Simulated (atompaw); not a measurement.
# A PAW (atompaw) potential for zinc, from input to tests

Aim: build the potential from the settings below, then test how well it stands in for the atom: scattering, ghost states and the plane-wave cutoff that it needs.

Method: atompaw 4.2.0.5, PBE, scalar-relativistic.

### Step 1. Starting point

The settings as typed:

```
element                 : zinc (Zn, Z = 30)
type                    : PAW
frozen core             : [Ne]
valence charge          : 20
reference configuration : 3s2 3p6 3d10 4s2 4p0
partial waves           : 3s (bound): rc 1.10 bohr; 4s (bound): rc 1.55 bohr; 3p (bound): rc 1.05 bohr; 4p (bound, empty): rc 1.05 bohr; 3d (bound): rc 1.55 bohr; 3d channel at 1.6 Ry: rc 1.55 bohr
local potential         : troulliermartins scheme with l = 3 at 0.5 Ry, radius 1.50 bohr
core correction         : smooth core density matched at 1.25 bohr
augmentation charge     : sinc compensation charge, radius 1.45 bohr; PAW radius 1.55 bohr; waves and projectors: custom polynom vanderbiltortho
```

The outer shells as boxes (Hund's rule for the drawing; the calculation is spin-unpolarised):

```
[Ne] core
3s [↑↓]
3p [↑↓][↑↓][↑↓]
3d [↑↓][↑↓][↑↓][↑↓][↑↓]
4s [↑↓]
4p [  ][  ][  ]
```

The nodes and maxima of the atom's own shells, from an earlier all-electron run, set the scale for the radii.

All-electron outer shells of the reference configuration (PBE, scalar-relativistic, ld1.x):

```
shell  level (eV)  outermost node (bohr)  outermost maximum (bohr)
   2s    -1158.33                   0.07                      0.19
   2p    -1004.03                      –                      0.15
   3s     -129.23                   0.28                      0.59
   3p      -83.40                   0.25                      0.59
   3d      -10.14                      –                      0.57
   4s       -5.98                   0.85                      2.09
   4p       -1.12                   0.92                      3.08
```

### Step 2. Generating the potential

Contents of Zn.input:

```
Zn 30
GGA-PBE scalarrelativistic loggrid 1500 logderivrange -11 5 401
4 4 3 0 0 0
4 1 0
0 0 0
c
c
v
v
c
v
v
v
2
1.55 1.45 1.50 1.25
n
n
y
1.6
n
custom polynom vanderbiltortho sinc
3 0.5 troulliermartins
1.10
1.55
1.05
1.05
1.55
1.55
PWSCFOUT
UPFDX 0.0125d0 UPFXMIN -7.d0 UPFZMESH 30.d0
END
```

Run with:

```console
$ atompaw < Zn.input > Zn.log
```

The output, the file Zn (summary file):

```text
 Completed calculations for Zn (AE)

 Exchange-correlation type: GGA, Perdew-Burke-Ernzerhof

 Radial integration grid is logarithmic 
 r0 =   2.7940573E-04 h =   8.3821719E-03   n =      1500 rmax =   8.0000000E+01

 Scalar relativistic calculation

 AEatom converged in  35 iterations
   nz     =  30.00
   delta  =       9.608577959265E-17

 All Electron Orbital energies:         
  n  l      occupancy      energy
  1  0      2.0000000E+00 -7.0012894E+02
  2  0      2.0000000E+00 -8.5135850E+01
  3  0      2.0000000E+00 -9.4984032E+00
  4  0      2.0000000E+00 -4.3943888E-01
  2  1      6.0000000E+00 -7.3794732E+01
  3  1      6.0000000E+00 -6.1299703E+00
  4  1      0.0000000E+00 -8.1992200E-02
  3  2      1.0000000E+01 -7.4530839E-01

 Total energy
   Total                    :    -3592.03754354119701

 ---
 Completed calculations for Zn (SC)

 Exchange-correlation type: GGA, Perdew-Burke-Ernzerhof

 Radial integration grid is logarithmic 
 r0 =   2.7940573E-04 h =   8.3821719E-03   n =      1500 rmax =   8.0000000E+01

 Scalar relativistic calculation

 SCatom converged in   2 iterations
   nz     =  30.00
   delta  =       5.067675908817E-17

 Valence Electron Orbital energies:         
  n  l      occupancy      energy
   3  0      2.0000000E+00 -9.4984032E+00
   4  0      2.0000000E+00 -4.3943888E-01
   3  1      6.0000000E+00 -6.1299703E+00
   4  1      0.0000000E+00 -8.1992199E-02
   3  2      1.0000000E+01 -7.4530839E-01

 Total energy
   Total                    :    -3592.03754355128558
   Valence                  :     -549.85705402737369

 PAW parameters: 
       lmax =            2
         rc =    1.5561732900924636     
        irc =         1030
   rc_shape =    1.4552241739300231     
    rc_vloc =    1.5048526384246299     
    rc_core =    1.2513833210384362     
   Vloc: Norm-conserving Troullier-Martins with l= 3;e=   5.0000E-01
   Projector type: polynomial pseudization + Vanderbilt ortho.
   Sinc^2 compensation charge shape zeroed at   1.4552E+00

 Number of basis functions     6
 No.   n  nodes  l      Energy         Cp coeff         Occ
  1    3    2    0   -0.9498403E+01  0.1863800E+01  0.2000000E+01
  2    4    3    0   -0.4394389E+00  0.7202484E+01  0.2000000E+01
  3    3    1    1   -0.6129970E+01  0.3697008E+01  0.6000000E+01
  4    4    2    1   -0.8199220E-01  0.2430325E+03  0.0000000E+00
  5    3    0    2   -0.7453084E+00 -0.1408895E+01  0.1000000E+02
  6  999    1    2    0.1600000E+01 -0.5191732E+01  0.0000000E+00

 Eigenvalues of overlap operator (in the basis of projectors):
    1        5.34679732E-01
    2        1.70370200E+00
    3        4.51532561E+00
    4        1.06308584E+02
    5        4.72499375E+02
    6        1.32005070E+03

 Orbital leakage outside PAW augmentation regions
   orb  is_core?  %out_of_sphere
   1 0    T          -0.00
   2 0    T           0.00
   3 0    F           0.55
   4 0    F          87.48
   2 1    T           0.00
   3 1    F           1.32
   4 1    F          97.12
   3 2    F          11.14

 Summary of PAW energies
   Total valence energy     :   -549.85706266435818
   Smooth energy            :     46.34823979750151
   One center               :   -596.20530246185967
   Smooth kinetic           :     91.27313773459477
   Vloc energy              :    -36.39666982904752
   Smooth exch-corr         :    -20.87006497487072
   One-center xc            :   -122.15246297016593
```

Wall time 3.3 s (1 thread of AMD EPYC 9R45, shared host).

All-electron and pseudo partial waves u(r) = r·R(r), from the program's wave files:

| r (bohr) | 4p AE | 4p PS |
| --- | --- | --- |
| 0.060 | 0.0614 | -0.0034 |
| 0.119 | 0.0927 | -0.0132 |
| 0.179 | 0.0638 | -0.0285 |
| 0.238 | 0.0062 | -0.0472 |
| 0.298 | -0.0552 | -0.0679 |
| 0.358 | -0.1051 | -0.0880 |
| 0.417 | -0.1381 | -0.1049 |
| 0.477 | -0.1548 | -0.1171 |
| 0.537 | -0.1568 | -0.1228 |
| 0.596 | -0.1474 | -0.1210 |
| 0.656 | -0.1292 | -0.1114 |
| 0.715 | -0.1053 | -0.0949 |
| 0.775 | -0.0769 | -0.0719 |
| 0.835 | -0.0462 | -0.0443 |
| 0.894 | -0.0147 | -0.0143 |
| 0.954 | 0.0175 | 0.0176 |
| 1.013 | 0.0490 | 0.0490 |
| 1.073 | 0.0803 | 0.0803 |
| 1.133 | 0.1105 | 0.1105 |
| 1.192 | 0.1390 | 0.1390 |
| 1.252 | 0.1666 | 0.1666 |
| 1.312 | 0.1928 | 0.1928 |
| 1.371 | 0.2172 | 0.2172 |
| 1.431 | 0.2406 | 0.2406 |
| 1.490 | 0.2621 | 0.2621 |
| 1.550 | 0.2826 | 0.2826 |

### Step 3. Logarithmic derivatives

Taken from the files of the generation run. The phase is arctan(r·u′/u) with u = r·R, unwrapped, with energies in Ry. A pole is an energy at which the radial function vanishes at the test radius. The pseudo phase is shifted by a multiple of π to meet the all-electron one at the reference energy. Levels narrower than the energy grid can be missing from the poles. The last column is the largest difference on the grid between −1 and +1 Ry.

| channel | radius (bohr) | reference (Ry) | poles AE | poles PS | window around the reference with phases within 0.05 rad (Ry) | largest difference near zero (rad) |
| --- | --- | --- | --- | --- | --- | --- |
| s | 1.56 | -0.44 | -9.32 | -9.32 | the whole range | 0.001 |
| p | 1.56 | -0.08 | -5.84 | -5.84 | the whole range | 0.000 |
| d | 1.56 | -0.75 | -0.05 | -0.05 | the whole range | 0.000 |

Phases (rad) along the scan:

| E (Ry) | s AE | s PS | d AE | d PS |
| --- | --- | --- | --- | --- |
| -11.00 | 1.312 | 1.313 | 1.381 | 1.382 |
| -10.52 | 1.276 | 1.277 | 1.376 | 1.378 |
| -10.04 | 1.165 | 1.165 | 1.372 | 1.373 |
| -9.56 | -1.121 | -1.121 | 1.367 | 1.368 |
| -9.08 | -1.666 | -1.666 | 1.362 | 1.363 |
| -8.60 | -1.732 | -1.732 | 1.356 | 1.357 |
| -8.12 | -1.762 | -1.762 | 1.350 | 1.351 |
| -7.64 | -1.782 | -1.781 | 1.343 | 1.344 |
| -7.16 | -1.798 | -1.798 | 1.335 | 1.337 |
| -6.68 | -1.813 | -1.812 | 1.327 | 1.328 |
| -6.20 | -1.827 | -1.827 | 1.317 | 1.319 |
| -5.72 | -1.843 | -1.843 | 1.307 | 1.308 |
| -5.24 | -1.859 | -1.859 | 1.294 | 1.295 |
| -4.76 | -1.877 | -1.877 | 1.279 | 1.280 |
| -4.28 | -1.897 | -1.897 | 1.261 | 1.262 |
| -3.80 | -1.921 | -1.921 | 1.238 | 1.240 |
| -3.32 | -1.948 | -1.948 | 1.208 | 1.210 |
| -2.84 | -1.981 | -1.980 | 1.166 | 1.168 |
| -2.36 | -2.020 | -2.020 | 1.100 | 1.101 |
| -1.88 | -2.070 | -2.070 | 0.975 | 0.976 |
| -1.40 | -2.134 | -2.134 | 0.637 | 0.638 |
| -0.92 | -2.219 | -2.219 | -0.562 | -0.562 |
| -0.44 | -2.336 | -2.336 | -1.371 | -1.371 |
| 0.04 | -2.501 | -2.501 | -1.598 | -1.598 |
| 0.52 | -2.738 | -2.738 | -1.704 | -1.704 |
| 1.00 | -3.058 | -3.057 | -1.774 | -1.774 |
| 1.48 | -3.422 | -3.421 | -1.831 | -1.831 |
| 1.96 | -3.750 | -3.748 | -1.885 | -1.885 |
| 2.44 | -3.996 | -3.994 | -1.942 | -1.942 |
| 2.92 | -4.168 | -4.166 | -2.009 | -2.008 |
| 3.40 | -4.290 | -4.288 | -2.092 | -2.089 |
| 3.88 | -4.378 | -4.376 | -2.203 | -2.196 |
| 4.36 | -4.444 | -4.443 | -2.361 | -2.344 |
| 4.84 | -4.496 | -4.495 | -2.594 | -2.558 |

### Step 4. Plane-wave convergence, by spherical Bessel functions

This step uses the generator's waves and projectors in a separate script. Basis: spherical Bessel functions vanishing at 20 bohr, q² up to the cutoff; potential fixed at the reference.

All-electron valence levels (Ry): 3s -9.4984, 4s -0.4394, 3p -6.1300, 4p -0.0820, 3d -0.7453. The lowest levels of each channel (Ry) by cutoff; the last column sums, over occupied levels, occupation times the distance from the level at 400 Ry. A positive value at high cutoff is not a bound level.

| cutoff (Ry) | s #1 | s #2 | p #1 | p #2 | d #1 | f #1 | Σ f·Δε (mRy) |
| --- | --- | --- | --- | --- | --- | --- | --- |
| 8 | -3.8693 | -0.2844 | -1.3008 | 0.0043 | 0.0655 | 0.1142 | 48651.3 |
| 15 | -7.7639 | -0.4251 | -3.0227 | -0.0238 | 0.0648 | 0.1142 | 30242.5 |
| 21 | -9.1043 | -0.4387 | -4.1194 | -0.0416 | -0.3789 | 0.1142 | 16517.4 |
| 35 | -9.4806 | -0.4393 | -5.7567 | -0.0731 | -0.7376 | 0.1142 | 2352.9 |
| 50 | -9.4970 | -0.4394 | -6.0864 | -0.0809 | -0.7434 | 0.1142 | 284.0 |
| 60 | -9.4972 | -0.4394 | -6.1209 | -0.0817 | -0.7444 | 0.1142 | 66.2 |
| 90 | -9.4983 | -0.4394 | -6.1273 | -0.0819 | -0.7452 | 0.1142 | 17.7 |
| 110 | -9.4984 | -0.4394 | -6.1292 | -0.0819 | -0.7453 | 0.1142 | 5.4 |
| 120 | -9.4984 | -0.4394 | -6.1296 | -0.0820 | -0.7453 | 0.1142 | 2.5 |
| 160 | -9.4984 | -0.4394 | -6.1298 | -0.0820 | -0.7453 | 0.1142 | 1.0 |
| 180 | -9.4984 | -0.4394 | -6.1299 | -0.0820 | -0.7453 | 0.1142 | 0.6 |
| 230 | -9.4984 | -0.4394 | -6.1300 | -0.0820 | -0.7453 | 0.1142 | 0.1 |
| 400 | -9.4984 | -0.4394 | -6.1300 | -0.0820 | -0.7453 | 0.1142 | 0.0 |

The sum stays within 10 mRy from 110 Ry and within 1 mRy from 180 Ry. The sum leaves out empty levels, which can need more. Ghost test: no level below the all-electron spectrum of its channel (s, p, d, f tested).

### Step 5. Results

| quantity | value |
| --- | --- |
| cutoffs for 10 and 1 mRy, occupied levels | 110 Ry and 180 Ry |
| bound ghosts | none found |
| largest phase difference near zero energy, channels read | 0.001 rad |
| lowest eigenvalue of the overlap (Bessel basis) | 0.522 (s) |
| share of valence orbitals outside the PAW sphere | 3s 1 %, 4s 87 %, 3p 1 %, 4p 97 %, 3d 11 % |
| UPF file | written |

**Reading.** By its cutoff, 110 Ry for the looser tolerance, it is hard. The slowest occupied level is 3p: taken alone it needs 110 Ry to come within 1 mRy, against 70 Ry for 3s. The Bessel-basis test finds no level below the valence levels. Near zero energy the phases of the channels with partial waves agree within 0.001 rad.
